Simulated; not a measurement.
# TlHg6Pb (element-swapped structure): how the settings move a single-point run

Aim: see which settings change the result for TlHg6Pb (element-swapped structure), by how much, and at what cost.

Method: reference: DFT PBEsol, plane waves, PAW, scalar-relativistic, no spin polarisation.

**1. Starting point**

Symmetry: R-3, No. 148, trigonal system. The conventional cell has a = 6.631 Å, b = 6.631 Å, c = 18.009 Å, α = 90.00°, β = 90.00°, γ = 120.00°. Pb (site symmetry -3) has 6 Hg at 2.70 Å as nearest neighbours. Hg (site symmetry 1) has 1 Tl at 2.51 Å and 1 Pb at 2.70 Å as nearest neighbours. Around Tl (site symmetry -3) lie 6 Hg at 2.51 Å.

As a file:

```
Pb Hg Tl
1.0
     3.31537    5.74240    0.00000
    -3.31537    5.74240    0.00000
     0.00000   -3.82826    6.00289
Pb Hg Tl
1 6 1
Direct
  0.50000 0.50000 0.50000
  0.23900 0.61900 0.76000
  0.90200 0.23900 0.76000
  0.61900 0.90200 0.76000
  0.76100 0.38100 0.24000
  0.09800 0.76100 0.24000
  0.38100 0.09800 0.24000
  0.00000 0.00000 0.00000
```

**2. Baseline**

Input file input.yaml:

```yaml
crystal:
  lattice:
    - [3.315375, 5.742396, 0.0]
    - [-3.315375, 5.742396, 0.0]
    - [0.0, -3.82826, 6.002891]
  atoms:
    - { symbol: Pb, position: [0.5, 0.5, 0.5] }
    - { symbol: Hg, position: [0.239, 0.619, 0.76] }
    - { symbol: Hg, position: [0.902, 0.239, 0.76] }
    - { symbol: Hg, position: [0.619, 0.902, 0.76] }
    - { symbol: Hg, position: [0.761, 0.381, 0.24] }
    - { symbol: Hg, position: [0.098, 0.761, 0.24] }
    - { symbol: Hg, position: [0.381, 0.098, 0.24] }
    - { symbol: Tl, position: [0.0, 0.0, 0.0] }
  symmetry: { tolerance: 0.0003 }
kpoints:
  mp_grid: { grid: [4, 4, 4], shift: [0, 0, 0] }
magnetization:
  spin_polarized: false
scf:
  occupations: { method: cold, width: 0.1206 }
hamiltonian:
  pseudopotentials: { kind: paw }
  xc: pbesol
basis:
  ecutwfc: 420
output:
  forces: true
  stress: true
  eigenvalues: true
```

The run is started by

```console
$ dft run input.yaml --threads 1 --pin off --max-ram 2560MiB --backend cpu --events-out ev --progress --plain --runs-dir out
```

The program printed (excerpt; [...] marks lines left out):

```text
Warning: crystal.lattice misses the space group found at crystal.symmetry.tolerance 3.0e-4 in a digit that the deck types, which is why this is a warning: making the lattice exact moves one of its numbers by a whole unit of that number's last typed decimal, or more. The operation that it [...]
Warning: RAYON_NUM_THREADS=1 ignored (pool sized by the plan → 1); use --threads N
[...]
Pseudopotentials: kind: paw
Pseudopotential: Pb, paw, valence charge 14, recommended cutoff 420 eV (normal), Pb.paw
Pseudopotential: Hg, paw, valence charge 20, recommended cutoff 420 eV (normal), Hg.paw
Pseudopotential: Tl, paw, valence charge 13, recommended cutoff 420 eV (normal), Tl.paw
Functional definition: PBEsol
[...]
Crystal: 8 atoms, lattice volume = 228.568 Å³
Basis set: ecut = 420 eV, 4413 PW (Γ), exchange–correlation on 90×90×96 points (8 copies of the dense FFT grid, shifted against one another)
Bands: 89, of which v1, the nominal top of the filled ones, is band 74 counted from 1 (73 counted from 0)
Symmetry: 6 space group operations
Space group: R-3 (ITA 148), of the structure as read, at distance tolerance 1.8e-3 Å
k-points: 14 of 64
[...]
SCF iter   1: F=—  HF=-105053.037366 eV  |F-HF|=—  |Δ(HF+E_count)|=         —  Δρ=3.34e-3  dr2=3.75e-2  ethr=1.77e-3  ⟨swp⟩=8.0  Hψ=5369  notcnv=0  defer=21
[...]
SCF iter   7: F=-105053.027578 eV  HF=-105053.027578 eV  |F-HF|=5.59e-9  |Δ(HF+E_count)|=   5.52e-8  S|Δr|=    0.00e0  Δρ=4.99e-6  dr2=7.02e-8  ethr=6.80e-11  ⟨swp⟩=11.6  Hψ=6134  notcnv=0
[...]
SCF converged after 7 iterations
Stability not checked: this state was not tested for a lower state beside it, because cold or Methfessel-Paxton smearing, or corrected tetrahedra, fill the levels in a way that the test cannot read (fill_not_monotonic; see scf.lower_state_search)
Free energy (F): -105053.027578 eV
[...]
E sigma→0 (E₀):  -105053.023437 eV
Entropy (-TS):   -0.012425 eV (-1.553 meV/atom)
Fermi energy:    11.638877 eV
[...]
--- Forces (eV/Å), atoms counted from 1 ---
  atom   1  Pb     0.00000000     0.00000000     0.00000000
  atom   2  Hg     1.87989160    -0.73146955    -0.98980854
  atom   3  Hg    -0.30647487     1.99376816    -0.98980945
  atom   4  Hg    -1.57341673    -1.26229960    -0.98980836
  atom   5  Hg    -1.87989160     0.73146955     0.98980854
  atom   6  Hg     0.30647487    -1.99376816     0.98980945
  atom   7  Hg     1.57341673     1.26229960     0.98980836
  atom   8  Tl    -0.00000000     0.00000000     0.00000000
[...]
--- Stress (GPa, compression-positive) ---
       14.299964       0.000000      -0.000000
       -0.000000      14.299964      -0.000000
        0.000000      -0.000000      14.185276
  P = ⅓ Tr σ = 14.2617 GPa (142.617 kbar)
--- Band table (eV; the first three rows and the last of 14) ---
[...]
```

Run time: 17 s. Hardware: 1 thread of Arm Neoverse V1, shared host; peak memory 0.6 GiB.

**3. Variant: mixing.algorithm msr1, mixing.beta 0.5**

input.yaml, as its differences from that of step 2:

```diff
@@ -21,2 +21,3 @@
   occupations: { method: cold, width: 0.1206 }
+  mixing: { algorithm: msr1, beta: 0.5 }
 hamiltonian:
```

The run is started by

```console
$ dft run input.yaml --threads 1 --pin off --max-ram 2560MiB --backend cpu --events-out ev --progress --plain --runs-dir out
```

The program printed (excerpt; [...] marks lines left out):

```text
Warning: crystal.lattice misses the space group found at crystal.symmetry.tolerance 3.0e-4 in a digit that the deck types, which is why this is a warning: making the lattice exact moves one of its numbers by a whole unit of that number's last typed decimal, or more. The operation that it [...]
Warning: RAYON_NUM_THREADS=1 ignored (pool sized by the plan → 1); use --threads N
[...]
[... 5 set-up lines as earlier in the session ...]
[...]
Crystal: 8 atoms, lattice volume = 228.568 Å³
Basis set: ecut = 420 eV, 4413 PW (Γ), exchange–correlation on 90×90×96 points (8 copies of the dense FFT grid, shifted against one another)
Bands: 89, of which v1, the nominal top of the filled ones, is band 74 counted from 1 (73 counted from 0)
[... 1 set-up line as earlier in the session ...]
[...]
SCF converged after 7 iterations
Stability not checked: this state was not tested for a lower state beside it, because cold or Methfessel-Paxton smearing, or corrected tetrahedra, fill the levels in a way that the test cannot read (fill_not_monotonic; see scf.lower_state_search)
Free energy (F): -105053.027578 eV
[...]
E sigma→0 (E₀):  -105053.023437 eV
Entropy (-TS):   -0.012425 eV (-1.553 meV/atom)
Fermi energy:    11.638870 eV
[...]
--- Forces (eV/Å), atoms counted from 1 ---
  atom   1  Pb     0.00000000     0.00000000     0.00000000
  atom   2  Hg     1.87990001    -0.73146725    -0.98980782
  atom   3  Hg    -0.30648107     1.99377430    -0.98980873
  atom   4  Hg    -1.57341894    -1.26230804    -0.98980764
  atom   5  Hg    -1.87990001     0.73146725     0.98980782
  atom   6  Hg     0.30648107    -1.99377430     0.98980873
  atom   7  Hg     1.57341894     1.26230804     0.98980764
  atom   8  Tl     0.00000000    -0.00000000     0.00000000
[...]
--- Stress (GPa, compression-positive) ---
       14.299992       0.000000      -0.000000
       -0.000000      14.299992      -0.000000
        0.000000      -0.000000      14.185300
  P = ⅓ Tr σ = 14.2618 GPa (142.618 kbar)
--- Band table (eV; the first three rows and the last of 14) ---
[...]
```

Wall time 17 s (1 thread of Arm Neoverse V1, shared host); peak memory 0.6 GiB.

Energy and cycle count are those of the reference, so the change (mixing) left the result and the number of cycles as they were.

**4. Variant: ecutrho_ratio 12**

input.yaml, as its differences from that of step 2:

```diff
@@ -26,2 +26,3 @@
   ecutwfc: 420
+  ecutrho_ratio: 12
 output:
```

The run is started by

```console
$ dft run input.yaml --threads 1 --pin off --max-ram 2560MiB --backend cpu --events-out ev --progress --plain --runs-dir out
```

The program printed (excerpt; [...] marks lines left out):

```text
Warning: crystal.lattice misses the space group found at crystal.symmetry.tolerance 3.0e-4 in a digit that the deck types, which is why this is a warning: making the lattice exact moves one of its numbers by a whole unit of that number's last typed decimal, or more. The operation that it [...]
Warning: RAYON_NUM_THREADS=1 ignored (pool sized by the plan → 1); use --threads N
[...]
[... 5 set-up lines as earlier in the session ...]
[...]
Crystal: 8 atoms, lattice volume = 228.568 Å³
Basis set: ecut = 420 eV, 4413 PW (Γ), exchange–correlation on 160×160×180 points (8 copies of the dense FFT grid, shifted against one another)
Bands: 89, of which v1, the nominal top of the filled ones, is band 74 counted from 1 (73 counted from 0)
[... 1 set-up line as earlier in the session ...]
[...]
SCF converged after 7 iterations
Stability not checked: this state was not tested for a lower state beside it, because cold or Methfessel-Paxton smearing, or corrected tetrahedra, fill the levels in a way that the test cannot read (fill_not_monotonic; see scf.lower_state_search)
Free energy (F): -105053.027447 eV
[...]
E sigma→0 (E₀):  -105053.023305 eV
Entropy (-TS):   -0.012425 eV (-1.553 meV/atom)
Fermi energy:    11.638877 eV
[...]
--- Forces (eV/Å), atoms counted from 1 ---
  atom   1  Pb     0.00000000     0.00000000     0.00000000
  atom   2  Hg     1.87989228    -0.73147001    -0.98980927
  atom   3  Hg    -0.30647482     1.99376898    -0.98981018
  atom   4  Hg    -1.57341746    -1.26229996    -0.98980909
  atom   5  Hg    -1.87989228     0.73147001     0.98980927
  atom   6  Hg     0.30647482    -1.99376898     0.98981018
  atom   7  Hg     1.57341746     1.26229996     0.98980909
  atom   8  Tl     0.00000000    -0.00000000     0.00000000
[...]
--- Stress (GPa, compression-positive) ---
       14.299975       0.000000      -0.000000
       -0.000000      14.299975      -0.000000
        0.000000      -0.000000      14.185293
  P = ⅓ Tr σ = 14.2617 GPa (142.617 kbar)
--- Band table (eV; the first three rows and the last of 14) ---
[...]
```

Run time: 20 s. Hardware: 1 thread of Arm Neoverse V1, shared host; peak memory 1.1 GiB.

Changing the numerical grids hardly moves the energy: 0.0 meV/atom.

**5. Changing settings: occupations.width 0.005, n_extra_bands 16**

input.yaml, as its differences from that of step 2:

```diff
@@ -20,3 +20,4 @@
 scf:
-  occupations: { method: cold, width: 0.1206 }
+  occupations: { method: cold, width: 0.005 }
+  n_extra_bands: 16
 hamiltonian:
```

The run is started by

```console
$ dft run input.yaml --threads 1 --pin off --max-ram 2560MiB --backend cpu --events-out ev --progress --plain --runs-dir out
```

The program printed (excerpt; [...] marks lines left out):

```text
Warning: crystal.lattice misses the space group found at crystal.symmetry.tolerance 3.0e-4 in a digit that the deck types, which is why this is a warning: making the lattice exact moves one of its numbers by a whole unit of that number's last typed decimal, or more. The operation that it [...]
Warning: RAYON_NUM_THREADS=1 ignored (pool sized by the plan → 1); use --threads N
scf.n_extra_bands = 16 over 74 filled bands (N_el = 147.0): the run solves 90 bands
[...]
[... 5 set-up lines as earlier in the session ...]
[...]
Crystal: 8 atoms, lattice volume = 228.568 Å³
Basis set: ecut = 420 eV, 4413 PW (Γ), exchange–correlation on 90×90×96 points (8 copies of the dense FFT grid, shifted against one another)
[...]
SCF converged after 11 iterations
Stability not checked: this state was not tested for a lower state beside it, because cold or Methfessel-Paxton smearing, or corrected tetrahedra, fill the levels in a way that the test cannot read (fill_not_monotonic; see scf.lower_state_search)
Free energy (F): -105053.019786 eV
[...]
E sigma→0 (E₀):  -105053.019778 eV
Entropy (-TS):   -0.000025 eV (-0.003 meV/atom)
Fermi energy:    11.635404 eV
[...]
--- Forces (eV/Å), atoms counted from 1 ---
  atom   1  Pb     0.00000000    -0.00000000     0.00000000
  atom   2  Hg     1.88656403    -0.74099140    -0.99097516
  atom   3  Hg    -0.30156492     2.00430758    -0.99097607
  atom   4  Hg    -1.58499910    -1.26331717    -0.99097498
  atom   5  Hg    -1.88656403     0.74099140     0.99097516
  atom   6  Hg     0.30156492    -2.00430758     0.99097607
  atom   7  Hg     1.58499910     1.26331717     0.99097498
  atom   8  Tl     0.00000000     0.00000000     0.00000000
[...]
--- Stress (GPa, compression-positive) ---
       14.258159      -0.000000       0.000000
        0.000000      14.258159      -0.000000
       -0.000000      -0.000000      14.130166
  P = ⅓ Tr σ = 14.2155 GPa (142.155 kbar)
--- Band table (eV; the first three rows and the last of 14) ---
[...]
```

Wall time 21 s (1 thread of Arm Neoverse V1, shared host); peak memory 0.6 GiB.

Changing the smearing and band count hardly moves the energy: +0.5 meV/atom. Cost: 11 SCF cycles against 7.

**6. Changing settings: preconditioner kerker**

input.yaml, as its differences from that of step 2:

```diff
@@ -21,2 +21,3 @@
   occupations: { method: cold, width: 0.1206 }
+  mixing: { preconditioner: kerker }
 hamiltonian:
```

The run is started by

```console
$ dft run input.yaml --threads 1 --pin off --max-ram 2560MiB --backend cpu --events-out ev --progress --plain --runs-dir out
```

The program printed (excerpt; [...] marks lines left out):

```text
Warning: crystal.lattice misses the space group found at crystal.symmetry.tolerance 3.0e-4 in a digit that the deck types, which is why this is a warning: making the lattice exact moves one of its numbers by a whole unit of that number's last typed decimal, or more. The operation that it [...]
Warning: RAYON_NUM_THREADS=1 ignored (pool sized by the plan → 1); use --threads N
[...]
[... 5 set-up lines as earlier in the session ...]
[...]
Crystal: 8 atoms, lattice volume = 228.568 Å³
Basis set: ecut = 420 eV, 4413 PW (Γ), exchange–correlation on 90×90×96 points (8 copies of the dense FFT grid, shifted against one another)
Bands: 89, of which v1, the nominal top of the filled ones, is band 74 counted from 1 (73 counted from 0)
[... 1 set-up line as earlier in the session ...]
[...]
SCF converged after 8 iterations
Stability not checked: this state was not tested for a lower state beside it, because cold or Methfessel-Paxton smearing, or corrected tetrahedra, fill the levels in a way that the test cannot read (fill_not_monotonic; see scf.lower_state_search)
Free energy (F): -105053.027578 eV
[...]
E sigma→0 (E₀):  -105053.023437 eV
Entropy (-TS):   -0.012422 eV (-1.553 meV/atom)
Fermi energy:    11.638865 eV
[...]
--- Forces (eV/Å), atoms counted from 1 ---
  atom   1  Pb     0.00000000     0.00000000     0.00000000
  atom   2  Hg     1.87989668    -0.73148041    -0.98979692
  atom   3  Hg    -0.30646801     1.99377799    -0.98979783
  atom   4  Hg    -1.57342867    -1.26229857    -0.98979675
  atom   5  Hg    -1.87989668     0.73148041     0.98979692
  atom   6  Hg     0.30646801    -1.99377799     0.98979783
  atom   7  Hg     1.57342867     1.26229857     0.98979675
  atom   8  Tl     0.00000000    -0.00000000     0.00000000
[...]
--- Stress (GPa, compression-positive) ---
       14.300011       0.000000      -0.000000
       -0.000000      14.300011      -0.000000
        0.000000      -0.000000      14.185338
  P = ⅓ Tr σ = 14.2618 GPa (142.618 kbar)
--- Band table (eV; the first three rows and the last of 14) ---
[...]
```

Wall time 17 s (1 thread of Arm Neoverse V1, shared host); peak memory 0.59 GiB.

With the changed mixing the energy agrees within 0.5 meV/atom. Cost: 8 SCF cycles against 7.

**7. Side by side**

```tsv
run	ending	energy change	pressure (GPa)	gap (eV)	force (eV/Å)	cycles	time
reference	converged	0	14.3	0.00	2.25	7	17 s
1: mixing.algorithm msr1, mixing.beta 0.5	converged	0.0 meV/atom	14.3	0.00	2.25	7	17 s
2: ecutrho_ratio 12	converged	0.0 meV/atom	14.3	0.00	2.25	7	20 s
3: occupations.width 0.005, n_extra_bands 16	converged	+0.5 meV/atom (σ→0)	14.2	0.00	2.26	11	21 s
4: preconditioner kerker	converged	0.0 meV/atom	14.3	0.00	2.25	8	17 s
```

Residual by cycle in the longest SCF loop of each run; runs are numbered as in the table. The quantity is the density residual dr2, in eV.

```tsv
cycle	reference	run 1	run 2	run 3	run 4
1	0.0375	0.0375	0.0375	0.0379	0.0375
2	0.0186	0.00465	0.0186	0.0274	0.0132
3	0.00122	0.00104	0.00122	0.00453	0.00107
4	6.3e-5	6.5e-5	6.3e-5	0.0018	1.4e-4
5	7.0e-6	7.2e-6	7.0e-6	4.9e-4	1.8e-5
6	6.9e-7	1.1e-6	7.0e-7	5.5e-5	2.6e-6
7	7.0e-8	9.2e-8	7.1e-8	4.9e-6	4.1e-7
8	-	-	-	7.3e-7	7.6e-8
9	-	-	-	3.1e-7	-
10	-	-	-	1.1e-7	-
11	-	-	-	3.4e-8	-
```

What this shows: The pressure spans 14.2 to 14.3 GPa over the reference and the converged variants. The structure is not at rest: the sound run finds 14 GPa, so these are no properties of the relaxed crystal. 

The reference is no final answer either: it is run without spin, though an odd electron count or open d shells could carry moments; the structure is made up and not relaxed.
